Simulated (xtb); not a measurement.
# CH7BPS− (SMILES CS[BH2-]P): GFN1-xTB, part 2 of 2

xtb 6.7.1.

## (3) The distorted shape, same level

File mol.coord:

```
$coord
      0.579425934607      3.363876908007     -0.346360342478  c
      1.188616945402      1.742832043780      2.622437193831  s
     -0.171154384833     -1.535049097473      1.788935692043  b
      1.763792885955     -3.080580505760     -1.049697508803  p
      1.667568031689      2.459831929986     -1.843665940064  h
     -1.729439554735      3.231488364894     -0.849205125884  h
      1.150123224244      5.327245659709     -0.144877743071  h
      0.124323192013     -2.853208658445      3.605340443033  h
     -2.345303188477     -1.274361378581      1.186698873386  h
      0.508428924104     -1.988829031780     -3.068680900353  h
      0.274858775101     -5.220563061070     -1.245132984611  h
$end
```

Run with:

```sh
$ xtb --gfn 1 --grad -c -1 --parallel 1 -- mol.coord | tee mol.out
```

The program printed:

```text
* xtb version 6.7.1
   ID    Z sym.   atoms
    1    6 c      1
    2   16 s      2
    3    5 b      3
    4   15 p      4
    5    1 h      5-11

           -------------------------------------------------
          |                Calculation Setup                |
           -------------------------------------------------

          program call               : xtb --gfn 1 --grad -c -1 --parallel 1 -- mol.coord
          coordinate file            : mol.coord
          omp threads                :                     1

           -------------------------------------------------
          |                 G F N 1 - x T B                 |
           -------------------------------------------------

      * Hamiltonian:
        H0-scaling (s, p, d)           1.850000    2.250000    2.000000
        zeta-weighting                 0.000000
      * Dispersion:
        s8                             2.400000
        a1                             0.630000
        a2                             5.000000
        s9                             0.000000
      * Repulsion:
        kExp                           1.500000
        rExp                           1.000000
      * Coulomb:
        alpha                          2.000000
        third order                    atomic
        anisotropic                    false
      * Halogen bond correction:
        rad-scale                      1.300000
        damping                        0.440000

          ...................................................
          :                      SETUP                      :
          :.................................................:
          :  # basis functions                  42          :
          :  # atomic orbitals                  40          :
          :  # shells                           24          :
          :  # electrons                        26          :
          :  # halogen bonds                     0          :
          :  max. iterations                   250          :
          :  Hamiltonian                  GFN1-xTB          :
          :  restarted?                      false          :
          :  GBSA solvation                  false          :
          :  PC potential                    false          :
          :  electronic temp.          300.0000000     K    :
          :  accuracy                    1.0000000          :
          :  -> integral cutoff          0.2500000E+02      :
          :  -> integral neglect         0.1000000E-07      :
          :  -> SCF convergence          0.1000000E-05 Eh   :
          :  -> wf. convergence          0.2000000E-04 e    :
          :  Broyden damping             0.4000000          :
          :  net charge                         -1          :
          :  unpaired electrons                  0          :
          ...................................................

 iter      E             dE          RMSdq      gap      omega  full diag
   1    -13.8533661 -0.138534E+02  0.687E+00    4.69       0.0  T
   2    -13.8971165 -0.437504E-01  0.409E+00    4.77       1.0  T
   3    -13.8895414  0.757511E-02  0.148E+00    3.96       1.0  T
   4    -13.9039796 -0.144381E-01  0.249E-01    4.44       1.0  T
   5    -13.9042544 -0.274822E-03  0.466E-02    4.49       1.0  T
   6    -13.9042603 -0.586392E-05  0.158E-02    4.48       1.9  T
   7    -13.9042609 -0.685126E-06  0.181E-03    4.48      16.7  T
   8    -13.9042610 -0.219039E-07  0.892E-04    4.48      33.8  T
   9    -13.9042610 -0.266109E-08  0.375E-04    4.48      80.4  T
  10    -13.9042610 -0.868468E-09  0.412E-05    4.48     732.3  T
  11    -13.9042610 -0.670930E-11  0.116E-05    4.48    2595.8  T

   *** convergence criteria satisfied after 11 iterations ***

         #    Occupation            Energy/Eh            Energy/eV
      -------------------------------------------------------------
         1        2.0000           -0.6161183             -16.7654
       ...           ...                  ...                  ...
         7        2.0000           -0.2829562              -7.6996
         8        2.0000           -0.2755890              -7.4992
         9        2.0000           -0.2456094              -6.6834
        10        2.0000           -0.2126248              -5.7858
        11        2.0000           -0.2007233              -5.4620
        12        2.0000           -0.1785406              -4.8583
        13        2.0000           -0.1413527              -3.8464 (HOMO)
        14                          0.0234486               0.6381 (LUMO)
        15                          0.0617132               1.6793
        16                          0.0654582               1.7812
        17                          0.0908374               2.4718
        18                          0.1024373               2.7875
       ...                                ...                  ...
        40                          1.4503447              39.4659
      -------------------------------------------------------------
                  HL-Gap            0.1648013 Eh            4.4845 eV
             Fermi-level           -0.0589521 Eh           -1.6042 eV

 SCC (total)                   0 d,  0 h,  0 min,  0.011 sec
 SCC setup                      ...        0 min,  0.000 sec (  0.783%)
 Dispersion                     ...        0 min,  0.000 sec (  0.386%)
 classical contributions        ...        0 min,  0.000 sec (  0.157%)
 integral evaluation            ...        0 min,  0.003 sec ( 23.791%)
 iterations                     ...        0 min,  0.003 sec ( 28.679%)
 molecular gradient             ...        0 min,  0.005 sec ( 44.671%)
 printout                       ...        0 min,  0.000 sec (  1.443%)

         :::::::::::::::::::::::::::::::::::::::::::::::::::::
         ::                     SUMMARY                     ::
         :::::::::::::::::::::::::::::::::::::::::::::::::::::
         :: total energy             -13.808806767802 Eh    ::
         :: gradient norm              0.089402259878 Eh/a0 ::
         :: HOMO-LUMO gap              4.484470680787 eV    ::
         ::.................................................::
         :: SCC energy               -13.904260966675 Eh    ::
         :: -> electrostatic           0.115881597017 Eh    ::
         :: repulsion energy           0.099719810452 Eh    ::
         :: dispersion energy         -0.004265611579 Eh    ::
         :: halogen bond corr.         0.000000000000 Eh    ::
         :: add. restraining           0.000000000000 Eh    ::
         :: total charge              -1.000000000000 e     ::
         :::::::::::::::::::::::::::::::::::::::::::::::::::::

           -------------------------------------------------
          |                Property Printout                |
           -------------------------------------------------

    * Orbital Energies and Occupations

         #    Occupation            Energy/Eh            Energy/eV
      -------------------------------------------------------------
         1        2.0000           -0.6161183             -16.7654
         2        2.0000           -0.4932464             -13.4219
         3        2.0000           -0.4388897             -11.9428
         4        2.0000           -0.3497281              -9.5166
         5        2.0000           -0.3374891              -9.1835
         6        2.0000           -0.3205459              -8.7225
         7        2.0000           -0.2829562              -7.6996
         8        2.0000           -0.2755890              -7.4992
         9        2.0000           -0.2456094              -6.6834
        10        2.0000           -0.2126248              -5.7858
        11        2.0000           -0.2007233              -5.4620
        12        2.0000           -0.1785406              -4.8583
        13        2.0000           -0.1413527              -3.8464 (HOMO)
        14                          0.0234486               0.6381 (LUMO)
        15                          0.0617132               1.6793
        16                          0.0654582               1.7812
        17                          0.0908374               2.4718
        18                          0.1024373               2.7875
        19                          0.1113978               3.0313
        20                          0.1224197               3.3312
        21                          0.1338309               3.6417
        22                          0.1502255               4.0878
        23                          0.1705620               4.6412
        24                          0.1817222               4.9449
       ...                                ...                  ...
        40                          1.4503447              39.4659
      -------------------------------------------------------------
                  HL-Gap            0.1648013 Eh            4.4845 eV
             Fermi-level           -0.0589521 Eh           -1.6042 eV

  Mulliken/CM5 charges         n(s)   n(p)   n(d)
     1c    -0.01391 -0.12833   1.022  2.992  0.000
     2s    -0.29793 -0.28608   1.929  4.377 -0.008
     3b    -0.01620 -0.28919   0.913  2.103  0.000
     4p    -0.14174 -0.30322   1.753  3.322  0.067
     5h    -0.00436  0.05090   1.004  0.000  0.000
     6h    -0.03124  0.00556   1.031  0.000  0.000
     7h    -0.03223  0.02084   1.032  0.000  0.000
     8h    -0.16174 -0.05541   1.162  0.000  0.000
     9h    -0.16136 -0.05619   1.161  0.000  0.000
    10h    -0.06675  0.02329   1.067  0.000  0.000
    11h    -0.07254  0.01784   1.073  0.000  0.000

Wiberg/Mayer (AO) data.
largest (>0.10) Wiberg bond orders for each atom

 ---------------------------------------------------------------------------
     #   Z sym  total        # sym  WBO       # sym  WBO       # sym  WBO
 ---------------------------------------------------------------------------
     1   6 c    3.996 --     7 h    0.998     2 s    0.997     5 h    0.994
                             6 h    0.981
     2  16 s    1.950 --     1 c    0.997     3 b    0.845
     3   5 b    3.695 --     4 p    0.939     8 h    0.938     9 h    0.937
                             2 s    0.845
     4  15 p    3.013 --    11 h    0.993    10 h    0.992     3 b    0.939
     5   1 h    1.031 --     1 c    0.994
     6   1 h    1.016 --     1 c    0.981
     7   1 h    1.029 --     1 c    0.998
     8   1 h    0.985 --     3 b    0.938
     9   1 h    0.984 --     3 b    0.937
    10   1 h    1.015 --     4 p    0.992
    11   1 h    1.015 --     4 p    0.993
 ---------------------------------------------------------------------------

Topologies differ in total number of bonds
Writing topology from bond orders to xtbtopo.mol

 dipole moment from electron density (au)
     X       Y       Z
  -0.8002   0.9354  -1.3952  total (Debye):    4.729

           -------------------------------------------------
          | TOTAL ENERGY              -13.808806767802 Eh   |
          | GRADIENT NORM               0.089402259878 Eh/α |
          | HOMO-LUMO GAP               4.484470680787 eV   |
           -------------------------------------------------

------------------------------------------------------------------------
------------------------------------------------------------------------
 total:
 * wall-time:     0 d,  0 h,  0 min,  0.019 sec
 *  cpu-time:     0 d,  0 h,  0 min,  0.019 sec
 * ratio c/w:     1.000 speedup
 SCF:
 * wall-time:     0 d,  0 h,  0 min,  0.011 sec
 *  cpu-time:     0 d,  0 h,  0 min,  0.011 sec
 * ratio c/w:     1.000 speedup
```

Standard error:

```text
normal termination of xtb
```

It took 0.048 s on 1 thread of Intel Xeon Platinum 8488C (Sapphire Rapids), shared host.

## (4) What came out

What follows sums up all 2 parts.

Level: GFN1-xTB.

```
                                                         quantity          value
                                        first shape: total energy   -13.81968 Eh
                                         first shape: HOMO energy       -3.81 eV
                                         first shape: LUMO energy        0.68 eV
                                       first shape: HOMO–LUMO gap        4.50 eV
                                   first shape: dispersion energy  -11.19 kJ/mol
                            first shape: largest force on an atom     1.072 eV/Å
                                    distorted shape: total energy   -13.80881 Eh
                                     distorted shape: HOMO energy       -3.85 eV
                                     distorted shape: LUMO energy        0.64 eV
                                   distorted shape: HOMO–LUMO gap        4.48 eV
                               distorted shape: dispersion energy  -11.20 kJ/mol
                        distorted shape: largest force on an atom     3.185 eV/Å
energy change with the C1–H6 bond stretched from 1.089 to 1.252 Å       0.296 eV
```

In words: With the C1–H6 bond stretched from 1.089 to 1.252 Å the energy rises by 0.30 eV (6.8 kcal/mol). The first shape isn't relaxed at this level, so the change isn't measured from a minimum. The largest force (first shape) is 1.07 eV/Å: the shape isn't a stationary point for this species at this level. Mulliken charges (distorted shape) run from -0.30 on S2 to -0.00 on H5.
